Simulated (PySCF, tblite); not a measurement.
**C₄H₈BNO₂: geometry, infrared bands and NMR shifts**

What infrared bands and NMR shifts should C₄H₈BNO₂ (`CNB1COC=CO1`) show?

The runs use tblite 0.8.0 and PySCF 2.14.0, with density-fitted response routines of our own; the level of theory stands in each step. All values are computed, except where a source is named. Atoms count from 0, in the outputs and in this text.

## 1. The starting structure

16 atoms, charge 0, multiplicity 1; geometry from: force field or distance geometry start.

Bonds of the start (Å): C0–N1 1.44, N1–B2 1.52, B2–C3 1.59, C3–O4 1.43, O4–C5 1.41, C5–C6 1.33, C6–O7 1.39, O7–B2 1.47, C0–H8 1.10, C0–H9 1.12, C0–H10 1.11, N1–H11 1.01, C3–H12 1.09, C3–H13 1.11, C5–H14 1.09, C6–H15 1.08.

## 2. Optimising the geometry with GFN2-xTB

Job settings and geometry (Å):

```
{"job": {"kind": "relax", "xc": "GFN2-xTB", "basis": "xTB"}, "charge": 0, "multiplicity": 1}
C     -2.242400    -0.632400    -0.288800
N     -1.580300     0.576400    -0.702000
B     -0.069900     0.520000    -0.513300
C      0.495600     1.296600     0.749500
O      1.262600     0.325800     1.463600
C      2.144800    -0.524100     0.774600
C      1.950200    -0.848800    -0.502700
O      0.861400    -0.366300    -1.220700
H     -1.679500    -1.556000    -0.506900
H     -3.269400    -0.611800    -0.732700
H     -2.396300    -0.591400     0.813100
H     -1.928000     1.035700    -1.528000
H      1.107000     2.133400     0.398800
H     -0.314000     1.650600     1.415300
H      2.994800    -0.885900     1.346800
H      2.655700    -1.512800    -0.978000
```

Run with:

```sh
OMP_NUM_THREADS=1 python probes_run.py task.json out
```

This one command runs all jobs of the session in turn.

What it wrote:

```text
step      E/eV     max force
  0    -677.90380    2.480
  1    -678.17341    1.489
  2    -678.33194    0.921
  3    -678.39520    0.904
  4    -678.48796    0.484
  5    -678.50201    0.321
  6    -678.52518    0.296
  7    -678.53332    0.318
  8    -678.54218    0.279
  9    -678.54978    0.210
 10    -678.55676    0.242
 11    -678.56342    0.205
 12    -678.56973    0.181
 13    -678.57675    0.201
 14    -678.58617    0.333
 15    -678.59677    0.376
 16    -678.60682    0.284
 17    -678.61616    0.258
 18    -678.62533    0.310
 19    -678.63525    0.353
 20    -678.64465    0.330
 21    -678.65076    0.169
 22    -678.65384    0.143
 23    -678.65547    0.235
 24    -678.65785    0.115
 25    -678.65973    0.099
 26    -678.66120    0.109
 27    -678.66265    0.131
 28    -678.66457    0.127
 29    -678.66665    0.109
 30    -678.66871    0.115
 31    -678.67088    0.116
 32    -678.67382    0.147
 33    -678.67793    0.172
 34    -678.68292    0.212
 35    -678.68794    0.192
 36    -678.69221    0.159
 37    -678.69583    0.136
 38    -678.69994    0.160
 39    -678.70471    0.148
 40    -678.70914    0.144
 41    -678.70691    0.317
 42    -678.71389    0.139
 43    -678.71584    0.141
 44    -678.72176    0.134
 45    -678.72396    0.129
 46    -678.72952    0.150
 47    -678.73301    0.140
 48    -678.73867    0.193
 49    -678.74372    0.177
 50    -678.74878    0.236
 51    -678.75571    0.252
 52    -678.76473    0.230
 53    -678.77555    0.297
 54    -678.78540    0.354
 55    -678.79627    0.297
 56    -678.81378    0.385
 57    -678.84197    0.460
 58    -678.78822    1.181
 59    -678.88678    1.033
 60    -678.91386    0.435
 61    -678.96571    0.422
 62    -679.00858    0.944
 63    -679.06787    0.628
 64    -679.14246    0.562
 65    -679.19042    0.593
 66    -679.22085    0.640
 67    -679.24887    0.570
 68    -679.26931    0.406
 69    -679.28384    0.362
 70    -679.30032    0.281
 71    -679.31523    0.300
 72    -679.33480    0.380
 73    -679.35411    0.334
 74    -679.36735    0.404
 75    -679.37757    0.430
 76    -679.38816    0.383
 77    -679.40372    0.316
 78    -679.41949    0.265
 79    -679.43356    0.234
 80    -679.44259    0.246
 81    -679.45142    0.255
 82    -679.45959    0.247
 83    -679.46790    0.183
 84    -679.47264    0.130
 85    -679.47518    0.136
 86    -679.47734    0.103
 87    -679.48049    0.126
 88    -679.48340    0.149
 89    -679.48572    0.140
 90    -679.48709    0.097
 91    -679.48792    0.070
 92    -679.48875    0.082
 93    -679.48989    0.123
 94    -679.49126    0.140
 95    -679.49249    0.108
 96    -679.49344    0.077
 97    -679.49418    0.064
 98    -679.49476    0.082
 99    -679.49515    0.062
100    -679.49540    0.037
101    -679.49558    0.026
102    -679.49568    0.022
103    -679.49576    0.020
104    -679.49581    0.021
105    -679.49588    0.026
106    -679.49597    0.028
107    -679.49611    0.036
108    -679.49634    0.050
109    -679.49671    0.060
110    -679.49724    0.054
111    -679.49787    0.065
112    -679.49854    0.063
113    -679.49905    0.059
114    -679.49961    0.056
115    -679.50001    0.107
116    -679.50071    0.056
117    -679.50116    0.036
118    -679.50144    0.037
119    -679.50165    0.031
120    -679.50182    0.033
121    -679.50190    0.021
122    -679.50196    0.022
123    -679.50201    0.021
124    -679.50207    0.019
125    -679.50210    0.014
126    -679.50213    0.009
```

Step by step: (not every step is listed)

| step | energy from step 0 (eV) | largest force (eV/Å) |
| --- | --- | --- |
| 0 | 0.0000 | 2.4800 |
| 1 | -0.2696 | 1.4886 |
| 2 | -0.4281 | 0.9213 |
| 3 | -0.4914 | 0.9044 |
| 4 | -0.5842 | 0.4838 |
| 5 | -0.5982 | 0.3207 |
| 6 | -0.6214 | 0.2958 |
| 7 | -0.6295 | 0.3179 |
| 8 | -0.6384 | 0.2787 |
| 19 | -0.7314 | 0.3529 |
| 30 | -0.7649 | 0.1145 |
| 41 | -0.8031 | 0.3173 |
| 52 | -0.8609 | 0.2304 |
| 63 | -1.1641 | 0.6277 |
| 74 | -1.4635 | 0.4042 |
| 85 | -1.5714 | 0.1359 |
| 96 | -1.5896 | 0.0769 |
| 107 | -1.5923 | 0.0357 |
| 118 | -1.5976 | 0.0374 |
| 121 | -1.5981 | 0.0214 |
| 122 | -1.5982 | 0.0220 |
| 123 | -1.5982 | 0.0209 |
| 124 | -1.5983 | 0.0192 |
| 125 | -1.5983 | 0.0140 |
| 126 | -1.5983 | 0.0094 |

Close pairs (by a distance rule), those that changed most:

| bond | before (Å) | after (Å) | change (Å) |
| --- | --- | --- | --- |
| N1–B2 | 1.523 | 1.392 | -0.131 |
| B2–O7 | 1.467 | 1.367 | -0.100 |
| O4–C5 | 1.405 | 1.356 | -0.049 |
| C0–H10 | 1.113 | 1.087 | -0.027 |
| C0–H9 | 1.119 | 1.094 | -0.025 |
| B2–C3 | 1.587 | 1.608 | +0.021 |
| C6–O7 | 1.391 | 1.376 | -0.015 |
| C0–H8 | 1.103 | 1.094 | -0.010 |

The final coordinates are the input of the step that follows.

## 3. Harmonic vibrations with GFN2-xTB

Job settings and geometry (Å):

```
{"job": {"kind": "ir", "xc": "GFN2-xTB", "basis": "xTB"}, "charge": 0, "multiplicity": 1}
C     -2.559088     0.115317    -0.403958
N     -1.282329    -0.299212    -0.934824
B     -0.015034    -0.188175    -0.368573
C      0.235134     0.487117     1.069172
O      1.619262     0.603091     1.440276
C      2.535612     0.040575     0.613345
C      2.292332    -0.559785    -0.545701
O      1.034043    -0.690951    -1.087133
H     -3.231473    -0.740976    -0.298200
H     -3.034922     0.847628    -1.062631
H     -2.416788     0.567717     0.573664
H     -1.355025    -0.735369    -1.842037
H     -0.175573     1.503204     1.115748
H     -0.256207    -0.089759     1.864942
H      3.533607     0.139081     1.009105
H      3.068851    -0.990561    -1.154605
```

What it wrote:

```text
mode    cm-1     km/mol
  1      29.8      2.34
  2     108.0      3.34
  3     126.1      2.63
  4     171.9      0.41
  5     195.2      2.13
  6     391.0     10.84
  7     405.3      1.76
  8     458.4      2.12
  9     473.1      1.30
 10     480.3      1.39
 11     640.7    136.87
 12     699.8      3.33
 13     759.0      6.06
 14     812.2      6.14
 15     846.0     22.76
 16     875.6     27.37
 17     941.0     85.17
 18    1014.8     42.74
 19    1051.8      0.23
 20    1095.3     35.31
 21    1113.2      0.77
 22    1131.7    136.97
 23    1161.3    137.04
 24    1199.6     12.06
 25    1254.7    192.49
 26    1268.2      3.22
 27    1306.9    158.82
 28    1313.4      1.67
 29    1413.4     25.65
 30    1471.0    186.66
 31    1480.3     32.17
 32    1483.5      4.71
 33    1506.1    151.11
 34    1722.9     87.62
 35    2876.2     56.76
 36    2916.8     50.30
 37    2935.8     44.28
 38    2958.8     66.47
 39    3051.5     20.14
 40    3100.6      1.88
 41    3114.2     42.10
 42    3450.0      3.22
```

The strongest bands and the atoms that carry them (share of the mass-weighted mode):

| cm⁻¹ | km/mol | atoms |
| --- | --- | --- |
| 641 | 136.9 | H11 82 %, N1 12 % |
| 1132 | 137.0 | N1 20 %, O7 16 %, C0 15 %, O4 11 % |
| 1161 | 137.0 | B2 39 %, H15 21 %, H14 12 % |
| 1255 | 192.5 | H14 33 %, O7 15 %, B2 12 %, H15 12 % |
| 1307 | 158.8 | H15 27 %, H11 18 %, B2 16 % |
| 1471 | 186.7 | N1 23 %, H9 21 %, B2 19 %, H8 19 % |
| 1506 | 151.1 | H8 27 %, H9 27 %, N1 20 %, B2 13 % |
| 1723 | 87.6 | C5 49 %, C6 44 % |

## 4. Nuclear shieldings: PBE0/pcSseg-1

The job, as its differences from that of step 3:

```diff
@@ -1,2 +1,2 @@
-{"job": {"kind": "ir", "xc": "GFN2-xTB", "basis": "xTB"}, "charge": 0, "multiplicity": 1}
+{"job": {"kind": "nmr", "xc": "PBE0", "basis": "pcSseg-1"}, "charge": 0, "multiplicity": 1}
 C     -2.559088     0.115317    -0.403958
```

Method: GIAO PBE0/pcSseg-1 NMR shielding, non-relativistic, gas phase.

What it wrote:

```text
coarse grid: 13624 points
cycle   1  E = -386.6976143139  dE =  1.302e+00  |g| = 7.044e-01  |ddm| = 3.524e+00
cycle   2  E = -386.6076996631  dE =  8.991e-02  |g| = 1.014e+00  |ddm| = 1.221e+00
cycle   3  E = -386.7881807595  dE = -1.805e-01  |g| = 1.140e-01  |ddm| = 7.836e-01
cycle   4  E = -386.7904687546  dE = -2.288e-03  |g| = 3.881e-02  |ddm| = 8.843e-02
cycle   5  E = -386.7907627263  dE = -2.940e-04  |g| = 1.286e-02  |ddm| = 3.135e-02
cycle   6  E = -386.7907939009  dE = -3.117e-05  |g| = 3.820e-03  |ddm| = 9.986e-03
cycle   7  E = -386.7907969939  dE = -3.093e-06  |g| = 5.501e-04  |ddm| = 3.055e-03
final grid: 132424 points
cycle   8  E = -386.8549689855  dE = -3.038e-05  |g| = 1.333e-02  |ddm| = 2.452e-02
cycle   9  E = -386.8549257397  dE =  4.325e-05  |g| = 2.058e-02  |ddm| = 1.904e-02
cycle  10  E = -386.8550021837  dE = -7.644e-05  |g| = 1.619e-03  |ddm| = 1.211e-02
cycle  11  E = -386.8550027510  dE = -5.673e-07  |g| = 1.877e-04  |ddm| = 1.337e-03
cycle  12  E = -386.8550027554  dE = -4.337e-09  |g| = 1.304e-04  |ddm| = 2.572e-04
cycle  13  E = -386.8550027592  dE = -3.783e-09  |g| = 4.354e-05  |ddm| = 1.403e-04
cycle  14  E = -386.8550027595  dE = -3.715e-10  |g| = 1.155e-05  |ddm| = 3.541e-05
converged SCF energy = -386.8550027595

GIAO shielding tensors (ppm)
atom      isotropic    diamagn.    paramagn.     s11        s22        s33       span
  0 C      156.319     243.913     -87.594    133.360    150.759    184.839     51.480
  1 N      183.620     322.917    -139.297    110.533    205.750    234.576    124.043
  2 B       74.300     196.319    -122.019     47.813     72.657    102.432     54.619
  3 C      130.000     254.255    -124.255     99.882    106.617    183.500     83.618
  4 O      264.451     393.169    -128.718    168.633    269.649    355.072    186.439
  5 C       50.336     249.810    -199.474    -41.432     80.110    112.330    153.762
  6 C       60.690     249.004    -188.315    -23.362     93.408    112.023    135.385
  7 O      194.189     395.070    -200.881     32.337    173.264    376.966    344.629
  8 H       28.877      27.642       1.235     23.969     26.812     35.850     11.881
  9 H       28.869      27.653       1.216     24.005     26.740     35.862     11.857
 10 H       29.269      30.332      -1.064     24.513     30.035     33.258      8.745
 11 H       28.915      33.117      -4.202     21.233     29.031     36.480     15.247
 12 H       27.413      32.308      -4.895     22.709     27.479     32.051      9.342
 13 H       27.440      32.098      -4.658     22.719     27.597     32.005      9.286
 14 H       25.881      28.283      -2.403     23.444     26.038     28.161      4.717
 15 H       25.869      29.200      -3.331     23.360     26.217     28.028      4.668
```

It took 45 s on 1 thread of Arm Neoverse N1, shared host; peak memory 0.79 GiB.

The references, computed at this level on geometries of the same kind, shield at (ppm): 1H TMS 31.72, 13C TMS 186.9, 15N NH3 267.7, 17O H2O 336.1, 11B BF3·OEt2 100.1. Their shielding less the atom's gives the shift. The references are single molecules in the gas phase, so shifts against H2O, NH3, PH3, H3PO4 or CFCl3 are not on the usual liquid scales and can be off by tens of ppm. Atoms listed in one row are averaged.

| atoms | environment | σ (ppm) | δ (ppm) | δ scaled to CDCl3 |
| --- | --- | --- | --- | --- |
| C5 | alkene carbon bearing oxygen | 50.3 | 136.6 | 131.4 |
| C6 | alkene carbon bearing oxygen | 60.7 | 126.2 | 121.3 |
| C3 | sp3 CH2 bonded to B and O | 130.0 | 56.9 | 53.6 |
| C0 | methyl carbon bonded to N | 156.3 | 30.6 | 28.0 |
| H15 | hydrogen on an alkene carbon bearing oxygen | 25.87 | 5.85 | 5.62 |
| H14 | hydrogen on an alkene carbon bearing oxygen | 25.88 | 5.84 | 5.61 |
| H12, H13 | hydrogen on an sp3 CH2 bonded to B and O | 27.43 | 4.29 | 4.15 |
| H11 | hydrogen on a nitrogen bonded to C, B | 28.91 | 2.80 | – |
| H8, H9, H10 | hydrogen on a methyl carbon bonded to N | 29.00 | 2.71 | 2.66 |
| N1 | nitrogen bonded to C, B, H | 183.6 | 84.1 | – |
| B2 | boron bonded to C, N, O, in a 6-membered ring | 74.3 | 25.8 | – |
| O7 | oxygen bonded to C, B, in a 6-membered ring | 194.2 | 141.9 | – |
| O4 | ether oxygen | 264.5 | 71.6 | – |

The scaled column applies a straight-line fit of computed shieldings to shifts measured in CDCl3 (root-mean-square error 0.16 ppm for H, 1.9 ppm for C).

Charges from the same density, by scheme (e):

| atoms | Mulliken | IAO | Hirshfeld | ESP fit |
| --- | --- | --- | --- | --- |
| C0 | -0.10 | -0.29 | -0.06 | 0.01 |
| N1 | -0.52 | -0.41 | -0.18 | -0.67 |
| B2 | 0.57 | 0.38 | 0.20 | 0.55 |
| C3 | -0.18 | -0.23 | -0.07 | 0.22 |
| O4 | -0.48 | -0.34 | -0.13 | -0.36 |
| C5 | 0.10 | -0.01 | -0.01 | -0.07 |
| C6 | 0.06 | -0.06 | -0.03 | -0.17 |
| O7 | -0.46 | -0.38 | -0.18 | -0.37 |

Mayer bond orders: C0–N1 0.98, N1–B2 1.27, B2–C3 0.94, C3–O4 0.85, O4–C5 1.02, C5–C6 1.82, C6–O7 0.94, O7–B2 1.12.

Ring of atoms B2, C3, O4, C5, C6, O7: NICS(0) 1.2, NICS(1) 0.1, NICS(1)zz 3.8 ppm (means of both faces).

## 5. Results

| quantity | value |
| --- | --- |
| strongest single infrared mode (GFN2-xTB) | 1255 cm⁻¹, 192 km/mol |
| zero-point energy (GFN2-xTB) | 78.3 kcal/mol |
| 13C shifts against TMS (PBE0/pcSseg-1) | 136.6, 126.2, 56.9, 30.6 ppm |
| 1H shifts against TMS (PBE0/pcSseg-1, means over atoms taken as alike) | 5.85, 5.84, 4.29, 2.80, 2.71 ppm |
| 15N shifts against NH3 (PBE0/pcSseg-1) | 84.1 ppm |
| 11B shifts against BF3·OEt2 (PBE0/pcSseg-1) | 25.8 ppm |
| 17O shifts against H2O (PBE0/pcSseg-1) | 141.9, 71.6 ppm |

The optimisation took 126 steps and gained 1.598 eV; among the close pairs (by a distance rule), N1–B2 changed most, from 1.523 to 1.392 Å. All 42 modes are real, so the xTB geometry is a minimum. The strongest single mode, at 1255 cm⁻¹, has its largest shares on H14, O7, B2 and H15 (the list is cut at 4 atoms). GFN2-xTB is a fitted tight-binding method: band positions and strengths are rough. Its intensities can rank the bands wrongly. At PBE0/pcSseg-1: The widest tensor belongs to O7: span 345 ppm, with a paramagnetic part of -201 ppm.
